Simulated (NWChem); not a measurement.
**C2HBr2F (SMILES FC(Br)=CBr): levels of theory compared**

Aim: a comparison of 3 runs (HF/STO-3G, HF/3-21G, B3LYP/6-31G*) of C2HBr2F. 

The calculation is run with NWChem 7.3.0.

**1. The molecule**

C2HBr2F: 6 atoms, total charge 0, spin state singlet. SMILES: `FC(Br)=CBr`. The coordinates come from a PBE0-D4/def2-TZVP relaxation.

Bond lengths: F1–C2 1.326 Å, C2–Br3 1.858 Å, C2–C4 1.324 Å, C4–Br5 1.857 Å, C4–H6 1.081 Å. Angles: F1–C2–Br3 113.1°, F1–C2–C4 120.0°, Br3–C2–C4 126.9°, C2–C4–Br5 124.6°, C2–C4–H6 119.5°, Br5–C4–H6 115.9°.

**2. Energy and gradient at HF/STO-3G (run 1)**

File run.py:

```python
from ase import Atoms
from ase.calculators.nwchem import NWChem

molecule = Atoms(['F', 'C', 'Br', 'C', 'Br', 'H'], positions=[
    [0.642400, -1.197700, 1.248000],
    [0.360700, -0.526000, 0.140400],
    [1.154600, -1.253600, -1.374300],
    [-0.415800, 0.544600, 0.194400],
    [-0.890400, 1.576700, -1.274500],
    [-0.816700, 0.865000, 1.146100],
])

calc = NWChem(
    label='c2hbr2f',
    theory='scf',
    memory='2200 mb',
    basis='STO-3G',
    basispar='spherical bse',
    scf={'nopen': '0', 'rhf': None, 'thresh': '1e-08', 'maxiter': '80'},
)
molecule.calc = calc

forces = molecule.get_forces()
print(f"energy = {molecule.get_potential_energy():.6f} eV")
print("forces (eV/A):")
for s, f in zip(molecule.symbols, forces):
    print(f"{s:2s} {f[0]:10.5f} {f[1]:10.5f} {f[2]:10.5f}")
print("dipole (e A):", molecule.get_dipole_moment().round(4))
```

Started as:

```sh
export ASE_NWCHEM_COMMAND="nwchem PREFIX.nwi > PREFIX.nwo"
python run.py
```

Standard output:

```text
energy = -143205.968639 eV
forces (eV/A):
F     0.37939   -0.94647    1.65620
C    -0.68798    1.10624   -0.57747
Br    0.27300   -0.19479   -0.74140
C     0.10907   -0.07775   -0.29712
Br   -0.09518    0.17705   -0.17643
H     0.02160   -0.06423    0.13627
dipole (e A): [-0.0464  0.0153  0.1968]
```

The calculator wrote c2hbr2f.nwi:

```
title "c2hbr2f"

permanent_dir c2hbr2f

scratch_dir c2hbr2f

start c2hbr2f

geometry units angstrom nocenter noautosym noautoz
  F  6.4239999999999997e-01 -1.1977000000000000e+00 1.2480000000000000e+00
  C  3.6070000000000002e-01 -5.2600000000000002e-01 1.4040000000000000e-01
  Br 1.1546000000000001e+00 -1.2536000000000000e+00 -1.3743000000000001e+00
  C  -4.1580000000000000e-01 5.4459999999999997e-01 1.9439999999999999e-01
  Br -8.9039999999999997e-01 1.5767000000000000e+00 -1.2745000000000000e+00
  H  -8.1669999999999998e-01 8.6499999999999999e-01 1.1460999999999999e+00
end

memory 2200 mb

basis spherical bse noprint
   * library STO-3G
end

scf
  nopen 0
  rhf
  thresh 1e-08
  maxiter 80
end

task scf gradient
```

c2hbr2f.nwo (excerpt; [...] marks lines left out):

```text
[...]
      One-electron energy =  -8467.809154281722
[... 1 line left out ...]
 Nuclear repulsion energy =    553.863354893452
[... 60 lines left out ...]
                       ROHF Final Molecular Orbital Analysis
[... 196 lines left out ...]
                              NWChem Gradients Module
[...]
  wavefunction    =   RHF
                         RHF ENERGY GRADIENTS
    atom               coordinates                        gradient
                 x          y          z           x          y          z
   1 F       1.213960  -2.263325   2.358378   -0.007378   0.018406  -0.032208
   2 C       0.681624  -0.993996   0.265318    0.013379  -0.021513   0.011230
   3 Br      2.181878  -2.368960  -2.597050   -0.005309   0.003788   0.014418
   4 C      -0.785748   1.029145   0.367363   -0.002121   0.001512   0.005778
   5 Br     -1.682612   2.979531  -2.408456    0.001851  -0.003443   0.003431
   6 H      -1.543339   1.634613   2.165815   -0.000420   0.001249  -0.002650
[...]
```

Run time: 6.3 s. Hardware: 1 thread of AMD EPYC 9R45 (Zen 5), shared host; peak memory 0.1 GiB.

**3. Energy and gradient at HF/3-21G (run 2)**

File c2hbr2f.nw:

```
start c2hbr2f
title "C2HBr2F gradient"
memory total 2200 mb

geometry noautosym nocenter noautoz
  F      0.642400    -1.197700     1.248000
  C      0.360700    -0.526000     0.140400
  Br     1.154600    -1.253600    -1.374300
  C     -0.415800     0.544600     0.194400
  Br    -0.890400     1.576700    -1.274500
  H     -0.816700     0.865000     1.146100
end

basis spherical bse
  * library 3-21G
end

scf
  thresh 1e-08
  maxiter 80
end

task scf gradient
```

Started as:

```sh
nwchem c2hbr2f.nw > c2hbr2f.out
```

Standard output (excerpt; [...] marks lines left out):

```text
[...]
      One-electron energy =  -8484.900305547562
[... 1 line left out ...]
 Nuclear repulsion energy =    553.863354893453
[... 64 lines left out ...]
                       ROHF Final Molecular Orbital Analysis
[... 216 lines left out ...]
                              NWChem Gradients Module
[...]
  wavefunction    =   RHF
                         RHF ENERGY GRADIENTS
    atom               coordinates                        gradient
                 x          y          z           x          y          z
   1 F       1.213960  -2.263325   2.358378   -0.005700   0.013489  -0.021965
   2 C       0.681624  -0.993996   0.265318    0.033734  -0.046799  -0.001239
   3 Br      2.181878  -2.368960  -2.597050   -0.010645   0.010191   0.018582
   4 C      -0.785748   1.029145   0.367363   -0.019417   0.032783  -0.022541
   5 Br     -1.682612   2.979531  -2.408456    0.007454  -0.014934   0.018013
   6 H      -1.543339   1.634613   2.165815   -0.005426   0.005271   0.009150
[...]
```

Run time: 6.6 s. Hardware: 1 thread of AMD EPYC 9R45 (Zen 5), shared host; peak memory 0.1 GiB.

**4. Energy and gradient at B3LYP/6-31G(d) (Cartesian functions) (run 3)**

File test.xyz:

```xyz
6

F      0.642400    -1.197700     1.248000
C      0.360700    -0.526000     0.140400
Br     1.154600    -1.253600    -1.374300
C     -0.415800     0.544600     0.194400
Br    -0.890400     1.576700    -1.274500
H     -0.816700     0.865000     1.146100
```

File test.nw:

```
start test
memory stack 880 mb heap 220 mb global 1100 mb
charge 0
geometry units angstrom noautosym nocenter noautoz
 load format xyz test.xyz
end
basis
 * library 6-31G*
end
dft
 xc b3lyp
 grid fine
 convergence energy 1e-08
 iterations 100
 mulliken
end
task dft gradient
```

Started as:

```sh
nwchem test.nw > test.out
```

Standard output (excerpt; [...] marks lines left out):

```text
[...]
         Total DFT energy =    -5324.371474261925
[...]
  wavefunction    = closed shell
                         DFT ENERGY GRADIENTS
    atom               coordinates                        gradient
                 x          y          z           x          y          z
   1 F       1.213960  -2.263325   2.358378   -0.002190   0.005241  -0.008660
   2 C       0.681624  -0.993996   0.265318    0.000734  -0.000563  -0.001870
   3 Br      2.181878  -2.368960  -2.597050   -0.006258   0.006184   0.010155
   4 C      -0.785748   1.029145   0.367363    0.002733  -0.001894  -0.007637
   5 Br     -1.682612   2.979531  -2.408456    0.004449  -0.008529   0.009222
   6 H      -1.543339   1.634613   2.165815    0.000531  -0.000440  -0.001210
[...]
```

Wall time 38 s (1 thread of AMD EPYC 9R45 (Zen 5), shared host); peak memory 0.13 GiB.

**5. Overview of the runs**

```
run                               level  Cartesian functions  SCF iteration cap  module   energy (Eh)  dipole moment (D)  HOMO energy (eV)  LUMO energy (eV)  wall time
  1                           HF/STO-3G                   no                 80     scf  -5262.722322               0.97             -7.42              7.61      6.3 s
  2                            HF/3-21G                   no                 80     scf  -5294.840217               0.65             -9.73              3.97      6.6 s
  3  B3LYP/6-31G* (Cartesian functions)                  yes                100     dft  -5324.371474               0.56             -6.88             -0.60       38 s
```

**6. Results**

```
                       quantity           value
            run 3: total energy  -5324.37147 Eh
           run 3: dipole moment          0.56 D
             run 3: HOMO energy        -6.88 eV
             run 3: LUMO energy        -0.60 eV
           run 3: HOMO–LUMO gap         6.28 eV
run 3: largest force on an atom      0.691 eV/Å
```

**Reading.** The dipole moment runs from 0.56 D (B3LYP/6-31G*) to 0.97 D (HF/STO-3G). The HOMO–LUMO gap runs from 6.28 eV (B3LYP/6-31G*) to 15.04 eV (HF/STO-3G). All runs together took 51 s, the longest 38 s.
